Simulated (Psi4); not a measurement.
**doublet C6H12S+ at 3 levels**

Aim: a comparison of 3 runs (UB3LYP/def2-SVP, UBHLYP/def2-SVP, UM06-2X/def2-SVP) of doublet C6H12S+. 

The results are computed with Psi4 1.11.

### Step 1. The system as given

C6H12S+: 19 atoms, total charge +1, spin state doublet. SMILES of the parent species: `SC1CCCCC1`. The coordinates come from a PBE0-D4/def2-TZVP relaxation. This is one conformer, not always the lowest. That shape belongs to the parent species and isn't relaxed for this state.

Some bond lengths: S1–C2 1.816 Å, C2–C3 1.522 Å, C3–C4 1.524 Å, C4–C5 1.522 Å, C5–C6 1.522 Å, C2–C7 1.522 Å, C6–C7 1.524 Å, S1–H8 1.344 Å, C2–H9 1.097 Å, C3–H10 1.097 Å, C3–H11 1.093 Å, C4–H12 1.097 Å, C4–H13 1.094 Å, C5–H14 1.097 Å, C5–H15 1.094 Å, C6–H16 1.097 Å. Some angles: S1–C2–C3 112.5°, S1–C2–C7 112.5°, C3–C2–C7 111.4°, C2–C3–C4 111.3°, C3–C4–C5 111.5°, C4–C5–C6 111.1°, C5–C6–C7 111.5°, C2–C7–C6 111.3°, S1–C2–H9 102.7°, C3–C2–H9 108.6°.

### Step 2. The energy at UB3LYP/def2-SVP (density fitting) (run 1)

c6h12s.xyz

```xyz
19
C6H12S
S      2.960370     0.526940     0.193200
C      1.220080     0.324220    -0.285030
C      0.758600    -1.123850    -0.204520
C     -0.686310    -1.270480    -0.667020
C     -1.616680    -0.351310     0.110940
C     -1.152800     1.095600     0.027580
C      0.291240     1.246630     0.491370
H      2.812950     0.124010     1.466750
H      1.222310     0.633730    -1.337860
H      0.844960    -1.460120     0.836580
H      1.424820    -1.757880    -0.794250
H     -0.748730    -1.028200    -1.735360
H     -1.003820    -2.312490    -0.566840
H     -1.635940    -0.663840     1.162610
H     -2.641330    -0.444280    -0.260500
H     -1.235910     1.442840    -1.009950
H     -1.803270     1.742410     0.623540
H      0.360900     0.995090     1.557340
H      0.628540     2.280970     0.391410
```

calc.py

```python
import psi4

psi4.set_memory('2200 MB')
psi4.set_num_threads(1)
psi4.set_output_file('c6h12s.out', False)

with open('c6h12s.xyz') as f:
    atoms = ''.join(f.readlines()[2:])
molecule = psi4.geometry('1 2\n' + atoms + 'symmetry c1')

options = {'basis': 'def2-SVP', 'reference': 'uks', 'puream': True, 'e_convergence': 1e-09, 'd_convergence': 1e-08, 'scf_type': 'df', 'dft_radial_points': 99, 'dft_spherical_points': 590, 'maxiter': 100}
psi4.set_options(options)

result, w = psi4.energy("b3lyp", return_wfn=True)
psi4.oeprop(w, "WIBERG_LOWDIN_INDICES", "DIPOLE", "LOWDIN_CHARGES")
print(f'b3lyp energy: {result:.10f} Eh')
```

Run with:

```bash
$ python calc.py
```

c6h12s.out:

```text
[...]
  Running in c1 symmetry.
[...]
  Nuclear repulsion =  385.658289368280975
[...]
  Multiplicity = 2
[...]
  Nalpha       = 32
  Nbeta        = 31
[...]
    Number of basis functions: 162
[...]
   @DF-UKS iter   1:  -632.85540678917255    6.86513e-01   6.35046e-03 DIIS/ADIIS
[...]
   @DF-UKS iter  15:  -633.46736657853114   -1.06866e-11   5.23053e-09 DIIS
[...]
   @S^2 Observed:                7.529377445E-01
[...]
    Orbital Energies [Eh]
    ---------------------
    Alpha Occupied:
       1A    -89.145762     2A    -10.434348     3A    -10.374052
       4A    -10.374032     5A    -10.342258     6A    -10.342239
       7A    -10.326596     8A     -8.238667     9A     -6.209674
      10A     -6.203642    11A     -6.199720    12A     -1.065617
      13A     -0.987832    14A     -0.919109    15A     -0.900890
      16A     -0.786178    17A     -0.786074    18A     -0.731091
      19A     -0.681764    20A     -0.638473    21A     -0.632789
      22A     -0.625304    23A     -0.600081    24A     -0.588596
      25A     -0.563006    26A     -0.562080    27A     -0.534787
      28A     -0.526575    29A     -0.514872    30A     -0.483289
      31A     -0.479033    32A     -0.476793
[...]
  @DF-UKS Final Energy:  -633.46736657853114
   => Energetics <=
    Nuclear Repulsion Energy =            385.6582893682809754
    One-Electron Energy =               -1618.2582617689220115
    Two-Electron Energy =                 649.5961694721120239
    DFT Exchange-Correlation Energy =     -50.4635636500020865
    Empirical Dispersion Energy =           0.0000000000000000
    VV10 Nonlocal Energy =                  0.0000000000000000
    Total Energy =                       -633.4673665785311414
  UHF NO Occupations:
  HONO-2 :   30  A 1.9997159
  HONO-1 :   31  A 1.9991333
[...]
 Multipole Moments:
 ------------------------------------------------------------------------------------
     Multipole            Electronic (a.u.)      Nuclear  (a.u.)        Total (a.u.)
 ------------------------------------------------------------------------------------
 L = 1.  Multiply by 2.5417464519 to convert [e a0] to [Debye]
 Dipole X            :         10.4299368           -9.2245171            1.2054197
 Dipole Y            :          2.0313556           -1.9064457            0.1249099
 Dipole Z            :          0.0851117            0.2989734            0.3840851
 Magnitude           :                                                    1.2712830
[...]
```

On the terminal:

```text
b3lyp energy: -633.4673665785 Eh
```

Run time: 2.5 min. Hardware: 1 thread of AMD EPYC 7B13 (Zen 3), shared host; peak memory 1.7 GiB.

### Step 3. Energy and forces at UBHLYP/def2-SVP (density fitting) (run 2)

c6h12s.py

```python
import psi4

psi4.set_memory(2200000000)
psi4.set_num_threads(1)
psi4.set_output_file('psi4.out', False)

m = psi4.geometry("""
1 2
S      2.960370     0.526940     0.193200
C      1.220080     0.324220    -0.285030
C      0.758600    -1.123850    -0.204520
C     -0.686310    -1.270480    -0.667020
C     -1.616680    -0.351310     0.110940
C     -1.152800     1.095600     0.027580
C      0.291240     1.246630     0.491370
H      2.812950     0.124010     1.466750
H      1.222310     0.633730    -1.337860
H      0.844960    -1.460120     0.836580
H      1.424820    -1.757880    -0.794250
H     -0.748730    -1.028200    -1.735360
H     -1.003820    -2.312490    -0.566840
H     -1.635940    -0.663840     1.162610
H     -2.641330    -0.444280    -0.260500
H     -1.235910     1.442840    -1.009950
H     -1.803270     1.742410     0.623540
H      0.360900     0.995090     1.557340
H      0.628540     2.280970     0.391410
symmetry c1
no_reorient
no_com
""")

psi4.set_options({
    'reference': 'uks',
    'puream': True,
    'e_convergence': 1e-09,
    'd_convergence': 1e-08,
    'scf_type': 'df',
    'dft_radial_points': 99,
    'dft_spherical_points': 590,
    'maxiter': 100,
})

e_tot, wfn = psi4.gradient('bhhlyp/def2-SVP', return_wfn=True)
psi4.oeprop(wfn, 'QUADRUPOLE', 'LOWDIN_CHARGES', 'WIBERG_LOWDIN_INDICES', title='BHHLYP')
print('gradient / Eh bohr^-1')
print(e_tot.np.round(6))
print(f'energy = {wfn.energy():.10f} Eh')
```

Run with:

```bash
$ python c6h12s.py
```

psi4.out:

```text
[...]
  Running in c1 symmetry.
[...]
  Nuclear repulsion =  385.658289368280975
[...]
  Multiplicity = 2
[...]
  Nalpha       = 32
  Nbeta        = 31
[...]
    Number of basis functions: 162
[...]
   @DF-UKS iter   1:  -632.93981775885220    5.23467e-01   4.80193e-03 ADIIS/DIIS
[...]
   @DF-UKS iter  14:  -633.29344791956748   -3.36513e-11   9.79402e-09 DIIS
[...]
   @S^2 Observed:                7.553126841E-01
[...]
  @DF-UKS Final Energy:  -633.29344791956748
   => Energetics <=
    Nuclear Repulsion Energy =            385.6582893682809754
    One-Electron Energy =               -1618.0185166831572587
    Two-Electron Energy =                 631.3190815160544389
    DFT Exchange-Correlation Energy =     -32.2523021207456821
    Empirical Dispersion Energy =           0.0000000000000000
    VV10 Nonlocal Energy =                  0.0000000000000000
    Total Energy =                       -633.2934479195674840
  UHF NO Occupations:
  HONO-2 :   30  A 1.9996504
  HONO-1 :   31  A 1.9981441
[...]
  -Total Gradient:
     Atom            X                  Y                   Z
    ------   -----------------  -----------------  -----------------
       1        0.008706753477     0.001027077123     0.002348220919
       2        0.006270123182    -0.004836217379     0.020677044414
       3       -0.009947822576     0.016324308756    -0.007507743429
       4        0.003908492827    -0.006727860574     0.004260314518
       5        0.000874866604     0.000940010861    -0.002616998060
       6        0.001720200350     0.004374327175     0.007520851875
       7       -0.004316546982    -0.012259314471    -0.015895512558
       8       -0.002148141508     0.001241908748    -0.005672882155
       9       -0.003077396888    -0.000212447800    -0.001344636475
      10        0.000974024155     0.000709031252     0.000117237782
      11        0.001493876957     0.001451776964     0.001102287960
      12       -0.000415771056     0.001234752546    -0.000505793419
[...]
```

On the terminal:

```text
gradient / Eh bohr^-1
[[ 8.7070e-03  1.0270e-03  2.3480e-03]
 [ 6.2700e-03 -4.8360e-03  2.0677e-02]
 [-9.9480e-03  1.6324e-02 -7.5080e-03]
 [ 3.9080e-03 -6.7280e-03  4.2600e-03]
 [ 8.7500e-04  9.4000e-04 -2.6170e-03]
 [ 1.7200e-03  4.3740e-03  7.5210e-03]
 [-4.3170e-03 -1.2259e-02 -1.5896e-02]
 [-2.1480e-03  1.2420e-03 -5.6730e-03]
 [-3.0770e-03 -2.1200e-04 -1.3450e-03]
 [ 9.7400e-04  7.0900e-04  1.1700e-04]
 [ 1.4940e-03  1.4520e-03  1.1020e-03]
 [-4.1600e-04  1.2350e-03 -5.0600e-04]
 [-3.5170e-03 -9.0000e-05 -8.4300e-04]
 [ 1.0640e-03  6.5000e-05  4.9500e-04]
 [-1.3720e-03 -2.2700e-04 -1.4700e-04]
 [-6.0000e-06 -8.4100e-04 -1.1170e-03]
 [-3.3930e-03 -7.2100e-04 -1.0270e-03]
 [ 1.1670e-03 -2.7200e-04 -1.7300e-04]
 [ 2.0140e-03 -1.1820e-03  3.2900e-04]]
energy = -633.2934479196 Eh
```

Run time: 2.5 min. Hardware: 1 thread of AMD EPYC 7B13 (Zen 3), shared host; peak memory 1.7 GiB.

### Step 4. A single-point energy at UM06-2X/def2-SVP (density fitting) (run 3)

job.json

```json
{
  "schema_name": "qcschema_input",
  "schema_version": 1,
  "molecule": {
    "schema_name": "qcschema_molecule",
    "schema_version": 2,
    "symbols": ["S", "C", "C", "C", "C", "C", "C", "H", "H", "H", "H", "H", "H", "H", "H", "H", "H", "H", "H"],
    "geometry": [5.59428853, 0.99577228, 0.36509509, 2.30561705, 0.612687, -0.53862864, 1.43354624, -2.12376871, -0.38648679, -1.29693794, -2.40085925, -1.26048512, -3.05508243, -0.66387968, 0.20964622, -2.17847628, 2.07038394, 0.05211865, 0.55036384, 2.35578928, 0.92855473, 5.3157051, 0.23434494, 2.77175579, 2.30983114, 1.19757614, -2.52818899, 1.59674299, -2.75922691, 1.58090708, 2.69251958, -3.32191176, -1.50091497, -1.41489464, -1.9430164, -3.27935513, -1.89694488, -4.36997277, -1.07117236, -3.09147856, -1.25447579, 2.19701449, -4.9913903, -0.83956752, -0.49227366, -2.33553141, 2.72657244, -1.9085289, -3.40768643, 3.2926777, 1.17831983, 0.68200216, 1.88044757, 2.94294608, 1.18776846, 4.3104086, 0.7396577],
    "molecular_charge": 1,
    "molecular_multiplicity": 2,
    "fix_symmetry": "c1",
    "fix_com": true,
    "fix_orientation": true
  },
  "driver": "energy",
  "model": {
    "method": "m06-2x",
    "basis": "def2-SVP"
  },
  "keywords": {
    "reference": "uks",
    "puream": true,
    "e_convergence": 1e-09,
    "d_convergence": 1e-08,
    "scf_type": "df",
    "dft_radial_points": 99,
    "dft_spherical_points": 590,
    "maxiter": 100,
    "scf_properties": ["QUADRUPOLE", "LOWDIN_CHARGES", "DIPOLE"]
  }
}
```

Run with:

```bash
$ psi4 --qcschema job.json -n 1 --memory 2200MB
```

stdout:

```text
[...]
  Running in c1 symmetry.
[...]
  Nuclear repulsion =  385.658289402160847
[...]
  Multiplicity = 2
[...]
  Nalpha       = 32
  Nbeta        = 31
[...]
    Number of basis functions: 162
[...]
   @DF-UKS iter   1:  -632.92484955035911    7.23028e-01   4.97714e-03 ADIIS/DIIS
[...]
   @DF-UKS iter  15:  -633.29985544685735   -5.05906e-11   8.58422e-09 DIIS
[...]
   @S^2 Observed:                7.534609901E-01
[...]
  @DF-UKS Final Energy:  -633.29985544685735
   => Energetics <=
    Nuclear Repulsion Energy =            385.6582894021608467
    One-Electron Energy =               -1618.0203510821597774
    Two-Electron Energy =                 628.9021800964358135
    DFT Exchange-Correlation Energy =     -29.8399738632941691
    Empirical Dispersion Energy =           0.0000000000000000
    VV10 Nonlocal Energy =                  0.0000000000000000
    Total Energy =                       -633.2998554468573502
  UHF NO Occupations:
  HONO-2 :   30  A 1.9995808
  HONO-1 :   31  A 1.9992261
[...]
 Multipole Moments:
 ------------------------------------------------------------------------------------
     Multipole            Electronic (a.u.)      Nuclear  (a.u.)        Total (a.u.)
 ------------------------------------------------------------------------------------
 L = 1.  Multiply by 2.5417464519 to convert [e a0] to [Debye]
 Dipole X            :        -69.8993278           72.7094426            2.8101148
 Dipole Y            :        -13.7632669           14.1883282            0.4250613
 Dipole Z            :         -0.0606647            0.5000027            0.4393380
 Magnitude           :                                                    2.8758373
 L = 2.  Multiply by 1.3450342976 to convert [e a0^2] to [Debye ang]
 Quadrupole XX       :       -761.1817855          743.7537796          -17.4280059
 Quadrupole XY       :        -87.4292508           89.4913957            2.0621449
[...]
```

The result, in JSON:

```text
{
 "driver": "energy",
 "model": {
  "method": "m06-2x",
  "basis": "def2-SVP"
 },
 "success": true,
 "return_result": -633.2998554468574,
 "properties": {
  "calcinfo_nbasis": 162,
  "calcinfo_nmo": 162,
  "calcinfo_nalpha": 32,
  "calcinfo_nbeta": 31,
  "calcinfo_natom": 19,
  "nuclear_repulsion_energy": 385.65828940216085,
  "return_energy": -633.2998554468574,
  "scf_one_electron_energy": -1618.0203510821598,
  "scf_two_electron_energy": 628.9021800964358,
  "scf_xc_energy": -29.83997386329417,
  "scf_dipole_moment": [2.810114798836878, 0.42506130958441624, 0.4393380288072244],
  "scf_total_energy": -633.2998554468574,
  "scf_iterations": 15
 }
}
```

It took 6.6 min on 1 thread of AMD EPYC 7B13 (Zen 3), shared host; peak memory 1.8 GiB.

### Step 5. Overview of the runs

```tsv
run	level	task	energy (Eh)	HOMO energy (eV)	LUMO energy (eV)	⟨S²⟩	wall time
1	UB3LYP/def2-SVP (density fitting)	energy	-633.467367	-12.96	-11.19	0.753	2.5 min
2	UBHLYP/def2-SVP (density fitting)	gradient	-633.293448	-14.31	-9.96	0.755	2.5 min
3	UM06-2X/def2-SVP (density fitting)	energy	-633.299855	-14.26	-10.09	0.753	6.6 min
```

### Step 6. Summary of results

| quantity | value |
| --- | --- |
| run 3: total energy | -633.29986 Eh |
| run 3: HOMO energy (highest over α and β) | -14.26 eV |
| run 3: LUMO energy (lowest over α and β) | -10.09 eV |
| run 3: ⟨S²⟩ | 0.753 |

Totals of different functionals can't be ranked against each other. All runs together took 12 min, the longest 6.6 min.
